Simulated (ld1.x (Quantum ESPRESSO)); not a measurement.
**Bromine: generating and testing a PAW potential**

Do these settings give a usable potential? It is generated, then checked for transferability, scattering, ghosts and hardness.

Program: ld1.x (Quantum ESPRESSO) 7.5. Reference atom: PBE, scalar-relativistic, spherical and spin-unpolarised. All values are calculated.

### 1 The atom and the settings

Typed settings, in words:

| Property | Result |
| --- | --- |
| element | bromine (Br, Z = 35) |
| type | PAW |
| frozen core | [Ne] |
| valence charge | 25 |
| reference configuration | 3s2 3p6 3d10 4s2 4p5 |
| partial waves | 3s (bound): rcut 0.75, rcutus 0.80 bohr; 4s (bound): rcut 0.75, rcutus 0.80 bohr; 3p (bound): rcut 0.75, rcutus 0.80 bohr; 4p (bound): rcut 0.75, rcutus 0.80 bohr; 3d (bound): rcut 1.05, rcutus 1.25 bohr; 3d channel at -3.95 Ry: rcut 1.05, rcutus 1.25 bohr |
| local potential | all-electron potential smoothed inside 0.80 bohr (lloc = -1) |
| core correction | a·sin(br)/r model core, default radius (core density twice the valence density) |
| augmentation charge | BESSEL, radius 0.70 bohr |

### 2 Generating the potential

Br.in

```
 &input
   title='Br', zed=35., rel=1, dft='PBE', iswitch=3,
   config='[Ar] 3d10 4s2 4p5',
   nld=3, rlderiv=1.35, eminld=-19.0, emaxld=5.0, deld=0.04
 /
 &inputp
   pseudotype=3, lpaw=.true., tm=.true., lloc=-1, rcloc=0.80,
   nlcc=.true.,
   which_augfun='BESSEL', rmatch_augfun=0.70,
   file_pseudopw='Br.UPF', file_wfcaegen='ae.wfc', file_wfcncgen='nc.wfc', file_beta='beta', file_chi='chi', file_wfcusgen='us.wfc'
 /
6
3S  1  0   2.00   0.00  0.75  0.80  0.0
4S  2  0   2.00   0.00  0.75  0.80  0.0
3P  2  1   6.00   0.00  0.75  0.80  0.0
4P  3  1   5.00   0.00  0.75  0.80  0.0
3D  3  2  10.00   0.00  1.05  1.25  0.0
3D  3  2   0.00  -3.95  1.05  1.25  0.0
 &test
   configts(1)='3s2 3p6 3d10 4s2 4p5'
 /
```

Started as:

```console
$ ld1.x < Br.in > Br.out
```

The output, Br.out (without the banner and most projector matrices):

```text
     Program LD1 v.7.5
     --------------------------- All-electron run ----------------------------

     Br
     scalar relativistic calculation

     atomic number is 35.00
     dft =PBE   lsd =0 sic =0 latt =0  beta=0.20 tr2=1.0E-14
     Exchange-correlation= PBE
                           (   1   4   3   4   0   0   0)
     mesh =1213 r(mesh) =  98.95369 a.u. xmin = -7.00 dx = 0.01250
     1 Ry =  13.60569312 eV, c = 137.03599908

     n l     nl                  e(Ry)          e(Ha)          e(eV)
     1 0     1S 1( 2.00)      -978.8645      -489.4322    -13318.1300
     2 0     2S 1( 2.00)      -127.3806       -63.6903     -1733.1013
     2 1     2P 1( 6.00)      -112.3470       -56.1735     -1528.5587
     3 0     3S 1( 2.00)       -17.4982        -8.7491      -238.0753
     3 1     3P 1( 6.00)       -12.7514        -6.3757      -173.4923
     3 2     3D 1(10.00)        -4.9037        -2.4519       -66.7184
     4 0     4S 1( 2.00)        -1.4798        -0.7399       -20.1342
     4 1     4P 1( 5.00)        -0.5777        -0.2888        -7.8596

     final scf error:  9.2E-15 reached in  38 iterations

     Etot =   -5212.829535 Ry,   -2606.414768 Ha,  -70924.158959 eV

     Ekin =    5325.613312 Ry,    2662.806656 Ha,   72458.660419 eV
     Encl =  -12569.667307 Ry,   -6284.833654 Ha, -171019.036043 eV
     Eh   =    2215.406330 Ry,    1107.703165 Ha,   30142.138670 eV
     Exc  =    -184.181870 Ry,     -92.090935 Ha,   -2505.922004 eV

     normalization and overlap integrals

     s(1S/1S) =  1.000000  <r> =   0.0427  <r2> =    0.0025  r(max) =   0.0279
     s(2S/2S) =  1.000000  <r> =   0.1895  <r2> =    0.0424  r(max) =   0.1584
     s(2P/2P) =  1.000000  <r> =   0.1654  <r2> =    0.0335  r(max) =   0.1280
     s(3S/3S) =  1.000000  <r> =   0.5514  <r2> =    0.3498  r(max) =   0.4817
     s(3P/3P) =  1.000000  <r> =   0.5641  <r2> =    0.3728  r(max) =   0.4817
     s(3D/3D) =  1.000000  <r> =   0.5904  <r2> =    0.4326  r(max) =   0.4305
     s(4S/4S) =  1.000000  <r> =   1.6749  <r2> =    3.2214  r(max) =   1.4115
     s(4P/4P) =  1.000000  <r> =   2.1055  <r2> =    5.2358  r(max) =   1.6606

     ------------------------ End of All-electron run ------------------------

     --------------------- Generating PAW atomic setup --------------------

      Generating local potential from pseudized AE potential:
      Matching radius rcloc =   0.8000

      Local pseudo, rcloc= 0.794 Estimated cut-off energy=    38.79 Ry

      Computing core charge for nlcc:

       r > 0.25 : true rho core
       r < 0.25 : rho core = a sin(br)/r    a= 148.45  b=  10.48

      Integrated core pseudo-charge :   4.96
      Wfc-us  3S rcutus= 0.794  Estimated cut-off energy=    83.22 Ry
      Wfc-us  4S rcutus= 0.794  Estimated cut-off energy=   162.36 Ry
      Wfc-us  3P rcutus= 0.794  Estimated cut-off energy=   130.72 Ry
      Wfc-us  4P rcutus= 0.794  Estimated cut-off energy=   230.02 Ry
      Wfc-us  3D rcutus= 1.246  Estimated cut-off energy=    78.34 Ry
      Wfc-us  3D rcutus= 1.246  Estimated cut-off energy=   120.66 Ry

     Required augmentation: BESSEL   radius:    0.700000
     Suggested rho cutoff for augmentation: 202.09 Ry

     Estimated PAW energy = -947.423116 Ryd

     The PAW screened D coefficients
    24.21145     9.14359     0.00000     0.00000     0.00000     0.00000
     9.14359     3.32552     0.00000     0.00000     0.00000     0.00000
     0.00000     0.00000    -1.56004     0.23652     0.00000     0.00000
     0.00000     0.00000     0.23652    -0.05379     0.00000     0.00000
     0.00000     0.00000     0.00000     0.00000    -5.12516    -2.54218
     0.00000     0.00000     0.00000     0.00000    -2.54218    -1.48119

     The PAW descreened D coefficients (US)
     5.85601     1.55261     0.00000     0.00000     0.00000     0.00000
     1.55261     0.18562     0.00000     0.00000     0.00000     0.00000
     0.00000     0.00000     1.64635    -0.78578     0.00000     0.00000
     0.00000     0.00000    -0.78578    -0.89181     0.00000     0.00000
     0.00000     0.00000     0.00000     0.00000    33.19136    15.59124
     0.00000     0.00000     0.00000     0.00000    15.59124     6.67768

     ------------------- End of pseudopotential generation -------------------

     [... the all-electron block is printed once more ...]


     Computing logarithmic derivative in   1.35110
     Computing logarithmic derivative in   1.35110
     Computing the partial wave expansion
     R is outside the sphere for l=    0 j= 0.00
     R is outside the sphere for l=    0 j= 0.00
     R is outside the sphere for l=    1 j= 0.00
     R is outside the sphere for l=    1 j= 0.00
     R is outside the sphere for l=    2 j= 0.00
     R is outside the sphere for l=    2 j= 0.00

     ---------------------- Testing the pseudopotential ----------------------

     Br
     scalar relativistic calculation

     atomic number is 35.00   valence charge is 25.00
     dft = SLA  PW   PBX  PBC   lsd =0 sic =0 latt =0  beta=0.20 tr2=1.0E-14
     mesh =1213 r(mesh) =  98.95369 xmin = -7.00 dx = 0.01250

     n l     nl             e AE (Ry)        e PS (Ry)    De AE-PS (Ry)
     1 0     3S   1( 2.00)      -17.49821      -17.49606       -0.00216
     2 1     3P   1( 6.00)      -12.75145      -12.74977       -0.00168
     3 2     3D   1(10.00)       -4.90371       -4.90111       -0.00260
     2 0     4S   1( 2.00)       -1.47984       -1.47955       -0.00029
     3 1     4P   1( 5.00)       -0.57767       -0.57758       -0.00009

     eps = 3.8E-15  iter = 17

     Etot =   -5212.829535 Ry,   -2606.414768 Ha,  -70924.158959 eV
     Etotps =  -947.422205 Ry,    -473.711102 Ha,  -12890.335778 eV

     Ekin =     909.229030 Ry,     454.614515 Ha,   12370.691162 eV
     Encl =   -2358.098574 Ry,   -1179.049287 Ha,  -32083.565553 eV
     Ehrt =     685.636254 Ry,     342.818127 Ha,    9328.556469 eV
     Ecxc =    -184.188915 Ry,     -92.094458 Ha,   -2506.017857 eV
     (Ecc =     -28.394496 Ry,     -14.197248 Ha,    -386.326796 eV)

     ---------------------- End of pseudopotential test ----------------------
```

Wall time 1.7 s (1 thread of Neoverse-V2, shared host). This counts the later configuration tests of the new file too.

Partial waves on a coarse radial grid (AE all-electron, PS pseudo):

```
r (bohr)   3d AE   3d PS    4p AE    4p PS
   0.062  0.0855  0.0013   0.1685  -0.0306
   0.125  0.3725  0.0103   0.1855  -0.1150
   0.188  0.7125  0.0335   0.0370  -0.2278
   0.250  0.9896  0.0743  -0.1362  -0.3345
   0.312  1.1748  0.1341  -0.2647  -0.4087
   0.375  1.2723  0.2122  -0.3292  -0.4335
   0.438  1.2960  0.3027  -0.3324  -0.4048
   0.500  1.2683  0.3968  -0.2901  -0.3347
   0.562  1.2076  0.4875  -0.2174  -0.2394
   0.625  1.1264  0.5679  -0.1253  -0.1326
   0.688  1.0353  0.6294  -0.0247  -0.0258
   0.750  0.9427  0.6665   0.0759   0.0759
   0.812  0.8514  0.6787   0.1733   0.1733
   0.875  0.7626  0.6664   0.2661   0.2661
   0.938  0.6796  0.6333   0.3510   0.3510
   1.000  0.6042  0.5859   0.4258   0.4258
   1.062  0.5355  0.5304   0.4917   0.4917
   1.125  0.4724  0.4718   0.5497   0.5497
   1.188  0.4160  0.4160   0.5990   0.5990
   1.250  0.3664  0.3664   0.6395   0.6395
   1.312  0.3222  0.3222   0.6727   0.6727
   1.375  0.2824  0.2824   0.6993   0.6993
   1.438  0.2473  0.2473   0.7196   0.7196
   1.500  0.2168  0.2168   0.7338   0.7338
   1.562  0.1898  0.1898   0.7431   0.7431
   1.625  0.1658  0.1658   0.7479   0.7479
```

### 3 Testing the new file in other configurations

Br.test.in

```
 &input
   title='Br', zed=35., rel=1, dft='PBE', iswitch=2,
   config='[Ar] 3d10 4s2 4p5'
 /
 &test
   file_pseudo='Br.UPF', nconf=8,
   configts(1)='3s2 3p6 3d10 4s2 4p5',
   configts(2)='3s2 3p6 3d10 4s2 4p4',
   configts(3)='3s2 3p6 3d10 4s2 4p3',
   configts(4)='3s2 3p6 3d10 4s2 4p2',
   configts(5)='3s2 3p6 3d10 4s1 4p5',
   configts(6)='3s2 3p6 3d10 4s2 4p1',
   configts(7)='3s1 3p6 3d10 4s2 4p5',
   configts(8)='3s2 3p6 3d10 4s2 4p5.3'
 /
```

Started as:

```console
$ ld1.x < Br.test.in > Br.test.out
```

Br.test.out, the pseudopotential blocks:

```text
     ---------------------- Testing the pseudopotential ----------------------

     Br
     scalar relativistic calculation

     atomic number is 35.00   valence charge is 25.00
     dft =SLA  PW   PBX  PBC   lsd =0 sic =0 latt =0  beta=0.20 tr2=1.0E-14
     mesh =1213 r(mesh) =  98.95369 xmin = -7.00 dx = 0.01250

     n l     nl             e AE (Ry)        e PS (Ry)    De AE-PS (Ry)
     1 0     3S   1( 2.00)      -17.49821      -17.49606       -0.00216
     2 1     3P   1( 6.00)      -12.75145      -12.74977       -0.00168
     3 2     3D   1(10.00)       -4.90371       -4.90111       -0.00260
     2 0     4S   1( 2.00)       -1.47984       -1.47955       -0.00029
     3 1     4P   1( 5.00)       -0.57767       -0.57758       -0.00009

     eps = 3.8E-15  iter = 17

     Etot =   -5212.829535 Ry,   -2606.414768 Ha,  -70924.158959 eV
     Etotps =  -947.422205 Ry,    -473.711102 Ha,  -12890.335778 eV

     Ekin =     909.229030 Ry,     454.614515 Ha,   12370.691162 eV
     Encl =   -2358.098574 Ry,   -1179.049287 Ha,  -32083.565553 eV
     Ehrt =     685.636254 Ry,     342.818127 Ha,    9328.556469 eV
     Ecxc =    -184.188915 Ry,     -92.094458 Ha,   -2506.017857 eV
     (Ecc =     -28.394496 Ry,     -14.197248 Ha,    -386.326796 eV)

     ---------------------- End of pseudopotential test ----------------------

     ---------------------- Testing the pseudopotential ----------------------

     Br
     [...]
     n l     nl             e AE (Ry)        e PS (Ry)    De AE-PS (Ry)
     1 0     3S   1( 2.00)      -18.32257      -18.32036       -0.00220
     2 1     3P   1( 6.00)      -13.57565      -13.57407       -0.00158
     3 2     3D   1(10.00)       -5.72681       -5.72416       -0.00265
     2 0     4S   1( 2.00)       -2.23398       -2.23358       -0.00041
     3 1     4P   1( 4.00)       -1.28406       -1.28389       -0.00017

     eps = 1.3E-15  iter = 11

     Etot =   -5211.906836 Ry,   -2605.953418 Ha,  -70911.604995 eV
     Etotps =  -946.499470 Ry,    -473.249735 Ha,  -12877.781335 eV
     dEtot_ae =       0.922699 Ry
     dEtot_ps =       0.922735 Ry,   Delta E=      -0.000035 Ry

     [...]
     ---------------------- End of pseudopotential test ----------------------

     ---------------------- Testing the pseudopotential ----------------------

     Br
     [...]
     n l     nl             e AE (Ry)        e PS (Ry)    De AE-PS (Ry)
     1 0     3S   1( 2.00)      -19.27105      -19.26904       -0.00201
     2 1     3P   1( 6.00)      -14.52376      -14.52257       -0.00119
     3 2     3D   1(10.00)       -6.67274       -6.67025       -0.00249
     2 0     4S   1( 2.00)       -3.07502       -3.07448       -0.00054
     3 1     4P   1( 3.00)       -2.07453       -2.07431       -0.00022

     eps = 4.1E-15  iter = 21

     Etot =   -5210.233974 Ry,   -2605.116987 Ha,  -70888.844544 eV
     Etotps =  -944.826515 Ry,    -472.413258 Ha,  -12855.019619 eV
     dEtot_ae =       2.595562 Ry
     dEtot_ps =       2.595690 Ry,   Delta E=      -0.000128 Ry

     [...]
     ---------------------- End of pseudopotential test ----------------------

     ---------------------- Testing the pseudopotential ----------------------

     Br
     [...]
     n l     nl             e AE (Ry)        e PS (Ry)    De AE-PS (Ry)
     1 0     3S   1( 2.00)      -20.32406      -20.32279       -0.00127
     2 1     3P   1( 6.00)      -15.57613      -15.57588       -0.00025
     3 2     3D   1(10.00)       -7.72172       -7.71998       -0.00174
     2 0     4S   1( 2.00)       -3.98388       -3.98324       -0.00065
     3 1     4P   1( 2.00)       -2.93163       -2.93144       -0.00019

     eps = 9.2E-15  iter = 16

     Etot =   -5207.736308 Ry,   -2603.868154 Ha,  -70854.862071 eV
     Etotps =  -942.328625 Ry,    -471.164313 Ha,  -12821.034094 eV
     dEtot_ae =       5.093227 Ry
     dEtot_ps =       5.093580 Ry,   Delta E=      -0.000353 Ry

     [...]
     ---------------------- End of pseudopotential test ----------------------

     ---------------------- Testing the pseudopotential ----------------------

     Br
     [...]
     n l     nl             e AE (Ry)        e PS (Ry)    De AE-PS (Ry)
     1 0     3S   1( 2.00)      -18.44035      -18.43627       -0.00409
     2 1     3P   1( 6.00)      -13.69278      -13.68936       -0.00341
     3 2     3D   1(10.00)       -5.84170       -5.83511       -0.00659  !
     2 0     4S   1( 1.00)       -2.29409       -2.29354       -0.00054
     3 1     4P   1( 5.00)       -1.33246       -1.33220       -0.00026

     eps = 7.5E-15  iter = 21

     Etot =   -5210.951055 Ry,   -2605.475528 Ha,  -70898.600937 eV
     Etotps =  -945.543892 Ry,    -472.771946 Ha,  -12864.780032 eV
     dEtot_ae =       1.878480 Ry
     dEtot_ps =       1.878313 Ry,   Delta E=       0.000167 Ry

     [...]
     ---------------------- End of pseudopotential test ----------------------

     ---------------------- Testing the pseudopotential ----------------------

     Br
     [...]
     n l     nl             e AE (Ry)        e PS (Ry)    De AE-PS (Ry)
     1 0     3S   1( 2.00)      -21.46927      -21.46983        0.00056
     2 1     3P   1( 6.00)      -16.72036      -16.72206        0.00170
     3 2     3D   1(10.00)       -8.86124       -8.86148        0.00024
     2 0     4S   1( 2.00)       -4.94764       -4.94701       -0.00062
     3 1     4P   1( 1.00)       -3.84312       -3.84318        0.00005

     eps = 5.9E-15  iter = 17

     Etot =   -5204.353576 Ry,   -2602.176788 Ha,  -70808.837653 eV
     Etotps =  -938.945413 Ry,    -469.472707 Ha,  -12775.003153 eV
     dEtot_ae =       8.475960 Ry
     dEtot_ps =       8.476792 Ry,   Delta E=      -0.000832 Ry

     [...]
     ---------------------- End of pseudopotential test ----------------------
```

2 tests gave no usable energy difference (3s1 3p6 3d10 4s2 4p5; 3s2 3p6 3d10 4s2 4p5.3); the test run stopped with "negative rho".

The tests as a table, with energies relative to 3s2 3p6 3d10 4s2 4p5.

| valence configuration | charge | ΔE all-electron (eV) | error AE − PS (meV) |
| --- | --- | --- | --- |
| 3s2 3p6 3d10 4s2 4p4 | +1 | 12.554 | -0.5 |
| 3s2 3p6 3d10 4s2 4p3 | +2 | 35.314 | -1.7 |
| 3s2 3p6 3d10 4s2 4p2 | +3 | 69.297 | -4.8 |
| 3s2 3p6 3d10 4s1 4p5 | +1 | 25.558 | +2.3 |
| 3s2 3p6 3d10 4s2 4p1 | +4 | 115.321 | -11 |

### 4 Does it scatter like the atom?

Taken from the files of the generation run. The phase is arctan(r·u′/u) with u = r·R, unwrapped, with energies in Ry. A pole is an energy at which the radial function vanishes at the test radius. The pseudo phase is shifted by a multiple of π to meet the all-electron one at the reference energy. Levels narrower than the energy grid can be missing from the poles. Left out: s, p, where the overlap operator is not positive , so their phases aren't trusted. The last column is the largest difference on the grid between −1 and +1 Ry.

| channel | radius (bohr) | reference (Ry) | poles AE | poles PS | window around the reference with phases within 0.05 rad (Ry) | largest difference near zero (rad) |
| --- | --- | --- | --- | --- | --- | --- |
| d | 1.35 | -4.90 | -4.48 | -4.48 | below 2.0 | 0.012 |

Phases (rad) along the scan:

```
E (Ry)    d AE    d PS
-19.00   1.397   1.396
-18.04   1.392   1.391
-17.08   1.387   1.386
-16.12   1.381   1.380
-15.16   1.374   1.373
-14.20   1.367   1.366
-13.24   1.358   1.357
-12.28   1.349   1.348
-11.32   1.337   1.336
-10.36   1.323   1.322
 -9.40   1.306   1.305
 -8.44   1.281   1.280
 -7.48   1.243   1.243
 -6.52   1.165   1.165
 -5.56   0.782   0.784
 -4.60  -1.516  -1.515
 -3.64  -1.740  -1.740
 -2.68  -1.816  -1.817
 -1.72  -1.872  -1.873
 -0.76  -1.929  -1.932
  0.20  -1.997  -2.005
  1.16  -2.090  -2.110
  2.12  -2.230  -2.284
  3.08  -2.466  -2.619
  4.04  -2.880  -3.249
  5.00  -3.462  -3.910
```

### 5 Plane-wave convergence, by spherical Bessel functions

This step uses the generator's waves and projectors in a separate script. Basis: spherical Bessel functions vanishing at 20 bohr, q² up to the cutoff; potential fixed at the reference.

No cutoffs are read. The overlap operator is not positive in s, p (lowest eigenvalue -1.890), so the test is not defined there. The ghost test is not conclusive.

### 6 Summary of results

| quantity | value |
| --- | --- |
| cutoffs | not determined |
| bound ghosts | not determined |
| largest miss of a reference level | 35 meV (3d) |
| largest test error (AE − PS) | -11 meV, for 3s2 3p6 3d10 4s2 4p1 (2 tests unsolved) |
| largest phase difference near zero energy, channels read | 0.012 rad |
| lowest eigenvalue of the overlap (Bessel basis) | -1.890 (s) |

What this shows: The overlap operator is not positive definite in s, p, so a plane-wave run would break down once the basis is large enough. Already in the reference configuration the 3d level is off by 35 meV. The worst unpolarised test, 3s2 3p6 3d10 4s2 4p1, is off by 11 meV on 115.3 eV; by total energies transferability rates as good where solved. The test run broke off, so later configurations gave nothing; the verdict rests on few tests. No cutoffs are read. Ghosts could not be judged. Near zero energy the phases of the channels with partial waves that could be evaluated agree within 0.012 rad. All of this concerns the isolated atom, not yet a solid.
